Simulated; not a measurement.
# An O vacancy in perovskite BaTiO3, 39 atoms, charge +2, part 4 of 4

unnamed code, PAW.

## Step 5: HSE06 single point

File in.yaml:

```yaml
crystal:
  lattice:
    - [7.940420, 0.000000, 0.000000]
    - [0.000000, 7.940420, 0.000000]
    - [0.000000, 0.000000, 7.940420]
  atoms:
    - { symbol: Ba, position: [0.998402, 0.996522, 0.006479] }
    - { symbol: Ba, position: [0.000570, 0.993149, 0.499508] }
    - { symbol: Ba, position: [0.997544, 0.509288, 0.007771] }
    - { symbol: Ba, position: [0.998852, 0.511834, 0.498641] }
    - { symbol: Ba, position: [0.506619, 0.994283, 0.004310] }
    - { symbol: Ba, position: [0.505087, 0.986953, 0.497361] }
    - { symbol: Ba, position: [0.508289, 0.509806, 0.004574] }
    - { symbol: Ba, position: [0.503140, 0.513575, 0.498429] }
    - { symbol: Ti, position: [0.263860, 0.253990, 0.229053] }
    - { symbol: Ti, position: [0.235689, 0.262112, 0.764735] }
    - { symbol: Ti, position: [0.255691, 0.757746, 0.258908] }
    - { symbol: Ti, position: [0.255553, 0.758567, 0.762841] }
    - { symbol: Ti, position: [0.758096, 0.256510, 0.262913] }
    - { symbol: Ti, position: [0.771576, 0.255350, 0.751195] }
    - { symbol: Ti, position: [0.757295, 0.757751, 0.255879] }
    - { symbol: Ti, position: [0.755288, 0.758951, 0.756346] }
    - { symbol: O, position: [0.267804, 0.249122, 0.998996] }
    - { symbol: O, position: [0.245226, 0.747882, 0.002157] }
    - { symbol: O, position: [0.245318, 0.748714, 0.495337] }
    - { symbol: O, position: [0.742907, 0.245425, 0.985228] }
    - { symbol: O, position: [0.746903, 0.245126, 0.497107] }
    - { symbol: O, position: [0.748365, 0.747706, 0.995144] }
    - { symbol: O, position: [0.752309, 0.747487, 0.494939] }
    - { symbol: O, position: [0.000899, 0.246330, 0.255094] }
    - { symbol: O, position: [0.000377, 0.248553, 0.733463] }
    - { symbol: O, position: [0.996313, 0.747856, 0.246974] }
    - { symbol: O, position: [0.988624, 0.748366, 0.749373] }
    - { symbol: O, position: [0.495692, 0.246069, 0.252263] }
    - { symbol: O, position: [0.389046, 0.247757, 0.610021] }
    - { symbol: O, position: [0.494510, 0.747893, 0.244007] }
    - { symbol: O, position: [0.493012, 0.748636, 0.751879] }
    - { symbol: O, position: [0.247661, 0.002681, 0.258227] }
    - { symbol: O, position: [0.238040, 0.994125, 0.758638] }
    - { symbol: O, position: [0.247610, 0.487153, 0.258982] }
    - { symbol: O, position: [0.237826, 0.498525, 0.758300] }
    - { symbol: O, position: [0.748699, 0.993896, 0.247049] }
    - { symbol: O, position: [0.740490, 0.000504, 0.745917] }
    - { symbol: O, position: [0.748645, 0.493139, 0.247669] }
    - { symbol: O, position: [0.738280, 0.487693, 0.745035] }
  symmetry: { detect: false }
kpoints:
  mp_grid: { grid: [1, 1, 1], shift: [0.25, 0.25, 0.25] }
hamiltonian:
  xc: hse06
total_charge: 2
scf:
  occupations: { method: fermi_dirac, width: 0.01 }
output:
  forces: true
  eigenvalues: true
  populations: true
  charged_corrections: { epsilon: 300 }
  eigenstates: { kpoints: [[0.25, 0.25, 0.25]], e_range: [-6.0, 6.0], localisation: true }
  write_density: true
  write_potential: true
  elf: true
  volumetric_format: npy
```

The run is started by

```
$ dft run in.yaml --threads 2 --pin off --max-ram 30400MiB --runs-dir r --events-out ev --progress --plain --backend cuda --devices 0, --max-vram 18GiB
```

The log of the run:

```text
Pseudopotentials: kind: paw
Functional definition: HSE06
  parameter a = 0.25
  parameter omega = 0.11/bohr
  exchange = pbe_x - a*pbe_x_sr(omega) + a*exact_x_sr(omega)
  correlation = pbe_c
Crystal: 39 atoms, lattice volume = 500.646 Å³
Basis set: ecut = 420 eV, 9795 PW (Γ), exchange–correlation on 108×108×108 points (8 copies of the dense FFT grid, shifted against one another)
Bands: 195, of which v1, the nominal top of the filled ones, is band 156 counted from 1 (155 counted from 0)
Symmetry: 1 space group operations
k-points: 1
Non-local potential: Ba, projectors of the file, l = 0: 3, l = 1: 2, l = 2: 2, l = 3: 2
Non-local potential: Ti, projectors of the file, l = 0: 3, l = 1: 2, l = 2: 3, l = 3: 1
Non-local potential: O, projectors of the file, l = 0: 2, l = 1: 2, l = 2: 1
PAW form: soft (Blöchl's): semilocal exchange-correlation on the pseudo side does not see the compensation charge
PAW frozen core: Ba, regenerated for the run's functional, and the local potential with it (the file was generated under x = pbe(κ = 0.804, μ = 0.2195149727645171), c = pbe(β = 0.06672455060314922))
PAW frozen core: Ti, regenerated for the run's functional, and the local potential with it (the file was generated under x = pbe(κ = 0.804, μ = 0.2195149727645171), c = pbe(β = 0.06672455060314922))
PAW frozen core: O, regenerated for the run's functional, and the local potential with it (the file was generated under x = pbe(κ = 0.804, μ = 0.2195149727645171), c = pbe(β = 0.06672455060314922))
PAW one-centre angular grid: Ba, 194 points (default); XC on 64 Gauss nodes
PAW one-centre angular grid: Ti, 590 points (default); XC on 64 Gauss nodes
PAW one-centre angular grid: O, 110 points (default); XC on 96 Gauss nodes
Initial density: superposition of atomic densities (neutral atoms scaled as one to the charged cell's electrons: chi_scale 0, normalization atom), corrected by the library's trained network
Initial wavefunctions: pseudopotential atomic-orbital guess
Functional: x = pbe(κ = 0.804, μ = 0.2195149727645171), c = pbe(β = 0.06672455060314922), warm-up for x = pbe(κ = 0.804, μ = 0.2195149727645171) + 0.25 (exact − pbe) at short range (hse, ω = 0.20786987370883472 Å⁻¹), c = pbe(β = 0.06672455060314922); HSE06 as pw.x's `hse` composes it (authors' and Libxc's form: `xc: wpbeh`)
SCF iter   1: F=—  HF=-80731.074980 eV  |F-HF|=—  |Δ(HF+E_count)|=         —  Δρ=1.18e-2  dr2=6.65e-1  ethr=1.77e-3  ⟨swp⟩=17.0  Hψ=1007  notcnv=0
preconditioner: auto → none  [insulator: Δε(μ)=2.723 eV  Ē_g=11.904 eV  σ=0.010 eV  W_gap=1.00  n_scr=146 (ndim 8)  ℏωp=26.1 eV  f_vac=0.000  D(μ)=0.00/eV (n_scr^D=0)]
SCF iter   2: F=—  HF=-80730.976495 eV  |F-HF|=—  |Δ(HF+E_count)|=   9.85e-2  Δρ=4.75e-3  dr2=9.72e-2  ethr=2.13e-4  ⟨swp⟩=7.0  Hψ=627  notcnv=0  defer=3
SCF iter   3: F=—  HF=-80730.963693 eV  |F-HF|=—  |Δ(HF+E_count)|=   1.28e-2  Δρ=1.72e-3  dr2=1.40e-2  ethr=3.12e-5  ⟨swp⟩=6.0  Hψ=488  notcnv=0
iter 4 solved again at ethr=2.05e-7 eV; its pass at ethr=4.48e-6 eV (dr2=6.40e-4 eV) is discarded
SCF iter   4: F=—  HF=-80730.966114 eV  |F-HF|=—  |Δ(HF+E_count)|=   2.42e-3  Δρ=3.63e-4  dr2=7.93e-4  ethr=2.05e-7  ⟨swp⟩=4.0  Hψ=996  notcnv=0
eigensolver tolerance schedule calibrated: the retry pair's looser diagonalisation under-reported the residual by θ = 0.19 (0.14/decade); ethr = c·dr2/N_el runs at the constant in force after the calibration composes with the one it found (an armed cap, an earlier calibration), c = 4.8e-2
SCF iter   5: F=-80730.965951 eV  HF=-80730.966031 eV  |F-HF|=8.08e-5  |Δ(HF+E_count)|=   8.24e-5  Δρ=1.03e-4  dr2=1.06e-4  ethr=1.23e-7  ⟨swp⟩=5.0  Hψ=609  notcnv=0
SCF 1 stopped early in 5 iterations: F = -80730.965951 eV  dr2 = 1.06e-4
Initial density: handed on by an earlier stage of this run
Initial wavefunctions: those handed on with the density
Functional: x = pbe(κ = 0.804, μ = 0.2195149727645171) + 0.25 (exact − pbe) at short range (hse, ω = 0.20786987370883472 Å⁻¹), c = pbe(β = 0.06672455060314922); HSE06 as pw.x's `hse` composes it (authors' and Libxc's form: `xc: wpbeh`)
Exchange kernel: α = 0.2500, screened, ω = 0.2079 Å⁻¹, Wigner–Seitz truncation, v(0) = 773.8032 eV·Å³, q-mesh 1×1×1, nearest image of the exchange supercell L = 7.94 Å, pair-density grid 40×40×40, without the augmentation charges, whose exchange is taken in its separable form (sized by the pseudopotential files, 54×54×54 at the most)
Frozen-core exchange: fock
SCF iter   1: F=—  HF=-80763.980538 eV  |F-HF|=—  |Δ(HF+E_count)|=         —  Δρ=2.75e-2  dr2=5.75e0  ethr=3.39e-7  ⟨swp⟩=15.0  Hψ=1282  notcnv=0
preconditioner: auto → none  [insulator: Δε(μ)=5.109 eV  Ē_g=14.810 eV  σ=0.010 eV  W_gap=1.00  n_scr=146 (ndim 8)  ℏωp=26.1 eV  f_vac=0.005  D(μ)=0.00/eV (n_scr^D=0)]
SCF iter   2: F=—  HF=-80763.702891 eV  |F-HF|=—  |Δ(HF+E_count)|=   2.78e-1  Δρ=3.28e-2  dr2=5.95e0  ethr=3.39e-7  ⟨swp⟩=13.0  Hψ=1208  notcnv=0
SCF iter   3: F=—  HF=-80762.561240 eV  |F-HF|=—  |Δ(HF+E_count)|=    1.14e0  Δρ=4.31e-3  dr2=1.26e-1  ethr=3.39e-7  ⟨swp⟩=10.0  Hψ=1154  notcnv=0  defer=2
SCF iter   4: F=—  HF=-80762.753855 eV  |F-HF|=—  |Δ(HF+E_count)|=   1.93e-1  Δρ=3.31e-3  dr2=7.75e-2  ethr=3.39e-7  ⟨swp⟩=6.0  Hψ=889  notcnv=0
SCF iter   5: F=—  HF=-80762.738254 eV  |F-HF|=—  |Δ(HF+E_count)|=   1.56e-2  Δρ=1.43e-3  dr2=1.67e-2  ethr=3.39e-7  ⟨swp⟩=6.0  Hψ=834  notcnv=0
SCF iter   6: F=—  HF=-80762.735778 eV  |F-HF|=—  |Δ(HF+E_count)|=   2.48e-3  Δρ=5.81e-4  dr2=1.13e-3  ethr=3.39e-7  ⟨swp⟩=5.0  Hψ=694  notcnv=0
SCF iter   7: F=—  HF=-80762.739097 eV  |F-HF|=—  |Δ(HF+E_count)|=   3.32e-3  Δρ=5.77e-4  dr2=1.53e-3  ethr=1.19e-7  ⟨swp⟩=5.0  Hψ=664  notcnv=0
SCF iter   8: F=—  HF=-80762.738762 eV  |F-HF|=—  |Δ(HF+E_count)|=   3.35e-4  Δρ=1.29e-4  dr2=1.08e-4  ethr=1.19e-7  ⟨swp⟩=4.0  Hψ=590  notcnv=0
SCF iter   9: F=-80762.738742 eV  HF=-80762.738744 eV  |F-HF|=1.81e-6  |Δ(HF+E_count)|=   1.79e-5  Δρ=4.78e-5  dr2=2.18e-5  ethr=1.39e-8  ⟨swp⟩=4.0  Hψ=427  notcnv=0
SCF 2 stopped early in 9 iterations: F = -80762.738742 eV  dr2 = 2.18e-5
  Residual-converged pass: ⟨swp⟩=4.0  Hψ=653  notcnv=0  max |occ|·‖R‖ = 3.9e-6 eV (tolerance 6.7e-6 eV)  dr2=2.17e-5  dr2_onsite=8.25e-7  max |Δocc| = 0.0e0
[... from here the SCF cycle lines were not kept, up to the last twenty ...]
hybrid outer 1: dexx = +2.261e-1 eV, tail = 3.99e-4 eV
SCF iter   1: F=—  HF=-80762.732971 eV  |F-HF|=—  |Δ(HF+E_count)|=         —  Δρ=7.20e-5  dr2=2.22e-5  ethr=6.40e-7  ⟨swp⟩=6.0  Hψ=457  notcnv=0
preconditioner: auto → none  [insulator: Δε(μ)=4.327 eV  Ē_g=14.152 eV  σ=0.010 eV  W_gap=1.00  n_scr=146 (ndim 8)  ℏωp=26.1 eV  f_vac=0.006  D(μ)=0.00/eV (n_scr^D=0)]
SCF iter   2: F=—  HF=-80762.732979 eV  |F-HF|=—  |Δ(HF+E_count)|=   8.74e-6  Δρ=3.13e-5  dr2=5.70e-6  ethr=2.56e-9  ⟨swp⟩=5.0  Hψ=659  notcnv=0
SCF iter   3: F=—  HF=-80762.732986 eV  |F-HF|=—  |Δ(HF+E_count)|=   6.78e-6  Δρ=2.35e-5  dr2=3.36e-6  ethr=7.08e-10  ⟨swp⟩=6.0  Hψ=608  notcnv=0
SCF iter   4: F=—  HF=-80762.732986 eV  |F-HF|=—  |Δ(HF+E_count)|=   4.27e-7  Δρ=1.03e-5  dr2=9.42e-7  ethr=4.93e-10  ⟨swp⟩=4.0  Hψ=445  notcnv=0
SCF iter   5: F=—  HF=-80762.732986 eV  |F-HF|=—  |Δ(HF+E_count)|=   1.67e-7  Δρ=2.68e-6  dr2=7.00e-8  ethr=1.20e-10  ⟨swp⟩=4.0  Hψ=453  notcnv=0
SCF iter   6: F=—  HF=-80762.732986 eV  |F-HF|=—  |Δ(HF+E_count)|=   2.59e-7  Δρ=5.01e-6  dr2=1.44e-7  ethr=7.97e-12 (applied; sched 5.86e-12)  ⟨swp⟩=7.0  Hψ=701  notcnv=0
SCF iter   7: F=-80762.732986 eV  HF=-80762.732986 eV  |F-HF|=2.14e-9  |Δ(HF+E_count)|=   3.08e-8  Δρ=7.60e-7  dr2=3.50e-9  ethr=5.86e-12  ⟨swp⟩=4.0  Hψ=497  notcnv=0
SCF 3 converged in 7 iterations: F = -80762.732986 eV  dr2 = 3.50e-9
  Residual-converged pass: ⟨swp⟩=3.0  Hψ=439  notcnv=0  max |occ|·‖R‖ = 1.2e-6 eV (tolerance 2.0e-6 eV)  dr2=3.46e-9  dr2_onsite=1.78e-10  max |Δocc| = 0.0e0
hybrid outer 2: dexx = +7.891e-6 eV, tail = 6.78e-8 eV, Δε = 2.31e-3 eV (about 3.59e-5 eV left of the loop's levels), ΔF = 1.39e-2 eV/Å (tail 1.46e-3)
SCF iter   1: F=—  HF=-80762.732986 eV  |F-HF|=—  |Δ(HF+E_count)|=         —  Δρ=2.08e-6  dr2=2.96e-8  ethr=1.09e-10  ⟨swp⟩=11.0  Hψ=557  notcnv=0
preconditioner: auto → none  [insulator: Δε(μ)=4.327 eV  Ē_g=14.151 eV  σ=0.010 eV  W_gap=1.00  n_scr=146 (ndim 8)  ℏωp=26.1 eV  f_vac=0.006  D(μ)=0.00/eV (n_scr^D=0)]
SCF iter   2: F=-80762.732986 eV  HF=-80762.732986 eV  |F-HF|=6.69e-10  |Δ(HF+E_count)|=   7.22e-9  Δρ=5.62e-7  dr2=1.22e-9  ethr=4.80e-12 (applied; sched 4.48e-12)  ⟨swp⟩=4.0  Hψ=422  notcnv=0
SCF 4 converged in 2 iterations: F = -80762.732986 eV  dr2 = 1.22e-9
  Residual-converged pass: ⟨swp⟩=3.0  Hψ=433  notcnv=0  max |occ|·‖R‖ = 1.6e-6 eV (tolerance 2.2e-6 eV)  dr2=1.23e-9  dr2_onsite=1.65e-10  max |Δocc| = 0.0e0
hybrid outer 3: dexx = +3.113e-9 eV, tail = 2.79e-9 eV, Δε = 7.62e-5 eV (about 1.82e-5 eV left of the loop's levels), ΔF = 9.75e-5 eV/Å (tail 1.57e-4)
NSCF: frozen V_eff on 1 k-points
hybrid SCF converged: 3 outer / 18 inner (+5 warm-up), last move |dexx| = 3.11e-9 eV, tail = 2.79e-9 eV
Stability not checked: this state was not tested for a lower state beside it, because the functional holds exact exchange (a hybrid, or Hartree-Fock), whose exchange loop this test does not read (fock_operator; see scf.lower_state_search)
Free energy (F): -80762.732986 eV
Harris-Foulkes:  -80762.732986 eV  (|F-HF|=6.69e-10)
Internal energy: -80762.732986 eV  (E = F + TS)
E sigma→0 (E₀):  -80762.732986 eV
Fermi energy:    11.413166 eV
--- Per-component energies (eV) ---
  E_band       = -1735.837246
  E_kinetic    = 7606.901147
  E_local      = -16794.385000  (includes V_loc(G=0)·N_el)
  E_nonlocal   = 1526.950876
  E_hartree    = 6609.402262
  E_xc         = -3094.105287
  E_vxc        = -3404.568782  (∫ρ·V_xc dr)
  E_exx        = -915.715893  (= α·E_x^exact, valence–valence)
  E_paw        = -53665.756114  (= ΣΔE_a)
  E_vpaw       = -2058.163756  (= ΣTr[D̂ρ^β])
  E_aug_tail   = 0.056128  (compensation charges beyond the density's cutoff)
  E_ewald      = -22032.906602
  E_core_change = -3.174499  (= ΣΔE_core)
  E_smearing   = -0.000000  (= −TS)
  E_closure    = -0.000003  (closes the sum)
  E_deformation_potential = 44.025887  (in the stress; not in F)
  Σ components = -80762.732986   (vs F -80762.732986, Δ=0.00e0)
--- Forces (eV/Å), atoms counted from 1 ---
  atom   1  Ba     0.00067258     0.00214113    -0.00210938
  atom   2  Ba     0.00983678     0.02866954     0.00736097
  atom   3  Ba    -0.00232903    -0.01573984    -0.01036977
  atom   4  Ba     0.01420599    -0.03814184     0.00991546
  atom   5  Ba    -0.02503820     0.01794045    -0.01498351
  atom   6  Ba     0.00689396     0.01095443    -0.02085034
  atom   7  Ba    -0.04114490    -0.02894901    -0.00816551
  atom   8  Ba     0.00534287    -0.00119161    -0.02018436
  atom   9  Ti     0.15784193     0.07485590    -0.17433807
  atom  10  Ti     0.23692785     0.10144824    -0.24137879
  atom  11  Ti     0.06005658     0.01411134     0.01117084
  atom  12  Ti     0.04198601     0.14397751     0.02507268
  atom  13  Ti    -0.00986185     0.07696902     0.15199424
  atom  14  Ti     0.17783929     0.07129843     0.05575696
  atom  15  Ti     0.04820160     0.07926004     0.03595541
  atom  16  Ti     0.12327548     0.04390131     0.04183082
  atom  17  O     -0.04610510     0.00828077     0.07838787
  atom  18  O      0.03528293     0.03321827    -0.03452438
  atom  19  O      0.04097193     0.02200896    -0.13281762
  atom  20  O      0.03601881     0.04822618    -0.24213380
  atom  21  O      0.04996424     0.04557145    -0.11785122
  atom  22  O      0.03751369     0.03437286    -0.08940863
  atom  23  O      0.01145057     0.04325504    -0.10556982
  atom  24  O     -0.03836044     0.03262225     0.00336106
  atom  25  O     -0.08468571     0.01873576     0.06149049
  atom  26  O     -0.10352870     0.04112718     0.03829339
  atom  27  O     -0.19858203     0.01957358     0.04252460
  atom  28  O     -0.21806315     0.03421633    -0.04156682
  atom  29  O     -0.43358738     0.03761389     0.43539873
  atom  30  O     -0.11311013     0.03938087     0.06048316
  atom  31  O     -0.11137292     0.02171111     0.02583311
  atom  32  O      0.03120268    -0.00338350    -0.01348279
  atom  33  O      0.03599297    -0.20565326     0.02948430
  atom  34  O      0.03851119    -0.18599003    -0.02644803
  atom  35  O      0.00786915    -0.15052090     0.02898642
  atom  36  O      0.05112101    -0.12729920     0.02686191
  atom  37  O      0.04504162    -0.03459333     0.04464517
  atom  38  O      0.05623502    -0.14947105     0.02717364
  atom  39  O      0.06560815    -0.20441747     0.05421710
  max |Σ_I F_I| component: 9.54e-5 eV/Å
--- Charged-cell corrections in eV (Makov–Payne, q = +2.000 e, ε = 300.000) ---
  F (periodic)     = -80762.732986  (uncorrected; the corrections below are reported, never added to it)
  E_corr1          = +0.034302  (monopole, q²α_M/2εL)
  F Makov-Payne    = -80762.698684  (F + E_corr1; no measured alignment; for a localised charge, not one spread in a band: unchecked)
--- Band table (eV) ---
  k-point 0: bands = [... 144 lower levels ..., "8.5701", "8.6052", "8.6458", "8.6747", "8.7225", "8.8387", "8.9250", "8.9580", "9.1273", "9.1680", "9.2243", "9.2493", "13.5762", "13.7036", "13.7403", "13.7715", "13.7951", "13.9110", "14.1213", "14.4771", "14.6034", "14.6600", "14.6880", "14.7004", ... 27 higher levels ...]
--- Löwdin populations: 39 sites ---
  site symbol       q [e]
     0     Ba      8.2069
     1     Ba      8.2072
     2     Ba      8.2065
     3     Ba      8.2095
     4     Ba      8.2087
     5     Ba      8.2094
     6     Ba      8.2087
     7     Ba      8.2104
     8     Ti     10.6067
     9     Ti     10.6513
    10     Ti     10.5849
    11     Ti     10.5862
    12     Ti     10.5749
    13     Ti     10.6040
    14     Ti     10.6024
    15     Ti     10.5922
    16      O      6.8074
    17      O      6.9177
    18      O      6.9264
    19      O      6.9351
    20      O      6.8633
    21      O      6.9354
    22      O      6.9346
    23      O      6.9465
    24      O      6.8086
    25      O      6.9321
    26      O      6.9020
    27      O      6.8704
    28      O      6.8732
    29      O      6.9366
    30      O      6.9257
    31      O      6.9309
    32      O      6.9207
    33      O      6.9196
    34      O      6.9135
    35      O      6.9137
    36      O      6.9258
    37      O      6.9238
    38      O      6.9184
  spilling = 0.008489 (of n_electrons = 312.000000)
```

It took 42 s on 1 × NVIDIA H100 80GB HBM3 with 2 threads of AMD EPYC 7R13, shared host; peak host memory 1.8 GiB.

Spacing of the frontier levels at the single k point (¼, ¼, ¼): 4.33 eV (9.249 to 13.576 eV).

The states next to the gap (eigenstates.tsv), from the top filled level:

```tsv
level (eV)	spin	filling	atoms sharing it	main element	its share	largest atom
-0.12	both	2.00	14.4	O	0.94	O18 (0.10)
-0.08	both	2.00	18.2	O	0.95	–
-0.03	both	2.00	17.4	O	0.95	O24 (0.11)
0.00	both	2.00	13.4	O	0.94	O29 (0.16)
4.33	both	0.00	9.7	Ti	0.76	Ti9 (0.20)
4.45	both	0.00	13.5	Ti	0.73	Ti13 (0.12)
4.49	both	0.00	10.6	Ti	0.74	Ti15 (0.18)
4.52	both	0.00	9.9	Ti	0.74	Ti15 (0.18)
```

Density in a lattice plane of the grid's cell (edges 7.94 and 7.94 Å, at 0.245 of the third edge), which holds Ti and O.

Ten even steps from ' ' (0.02 e/Å³) to '@' (9.57 e/Å³):
```
          ..==--..              ..==**--        
            ..                    ......        
          ..::                      ....        
::..    --##%%==                  ::****--    ..
##++..  ==%%@@++..                ++@@@@++....++
**==..  ..--==::....              ::****::  ..==
..            ..::++==..                        
                --##**::                        
                ..--::..          ::==::        
                                ..++##++..      
                                ..--==::        
                                    ..          
                                  ..::..        
++--..    ..==--..  ..--==::    ..++%%**::  ..--
##++..  ..++@@%%==  ::++##==..  ..**@@%%--  ..++
--::    ..++@@%%--  ..::==::      ::++--..    ::
          ..::::                                
            ..                                  
          ..==--..                ::::..        
          --##**::              ..++##==..      
```
Columns run along the first of these edges and rows up along the second, over one cell in 24 and 20 even steps from the bottom left corner. Atoms in the plane (fractional): Ti at (0.26, 0.23), Ti at (0.24, 0.76), Ti at (0.76, 0.26), Ti at (0.77, 0.75), O at (0.27, 1.00), O at (0.74, 0.99), O at (0.75, 0.50), O at (0.00, 0.26), O at (0.00, 0.73), O at (0.50, 0.25), O at (0.39, 0.61).

ELF in the same plane.

Ten even steps from '0' (0.01) to '9' (0.84):
```
000389899830003898699610
110024677520002689875201
873035420000000111231037
997176484001000037676169
388263163255300068116287
689258744898620027776188
998201159789830001331169
654100488469820267763014
000002689999610699998400
000001367885101797279610
000000011100000599899500
443100000012310156664112
998401320279984003541058
899416884299898147466189
379347136286389256036287
998247246189898227884189
985114652058984101210158
321024554102210146652002
000389899710000599998300
000599459830002797489610
```
Columns run along the first of these edges and rows up along the second, over one cell in 24 and 20 even steps from the bottom left corner. Atoms in the plane (fractional): Ti at (0.26, 0.23), Ti at (0.24, 0.76), Ti at (0.76, 0.26), Ti at (0.77, 0.75), O at (0.27, 1.00), O at (0.74, 0.99), O at (0.75, 0.50), O at (0.00, 0.26), O at (0.00, 0.73), O at (0.50, 0.25), O at (0.39, 0.61).

Both are smooth fields of the valence electrons: close to the nuclei they are not physical.

Outside the cores ELF peaks at 0.85 beside O, off the lines to its neighbours, 0.7 Å from O; 0.84 in the shell around O, 0.6 Å from O; 0.83 on the O–Ti line, 0.7 Å from O.

## Step 6: Outcome

This closing draws on all 4 parts.

| level | time | top filled to lowest empty (eV) |
| --- | --- | --- |
| PBEsol, relaxation | 33 s (GPU) | 2.57 |
| HSE06 | 44 s (GPU) | 4.07 |
| HSE06, at the band's top | 42 s (GPU) | 4.33 |

| quantity | value |
| --- | --- |
| relaxation | 9 recorded steps, 2.56 eV gained |
| largest shift | 0.21 Å (Ti9) |
| barrier forwards, backwards | 0.74, 0.74 eV |
| jump | O by 2.58 Å |
| band iterations | 8 |
| top less start by HSE06 | 0.77 eV |

The relaxation lowers the energy by 2.56 eV; the largest shift is 0.21 Å (Ti9). The PBEsol barrier is 0.74 eV forwards and 0.74 eV back, about 29 times kT at 300 K, without charge corrections. The cell's size and k points aren't converged for it. The program's check left the order of the top open. On the same two geometries HSE06 gives 0.77 eV. At the same k points, PBEsol gives a spacing 1.50 eV smaller than the 4.07 eV of HSE06. In a defect cell this spacing can involve defect levels, so it need not be the gap.
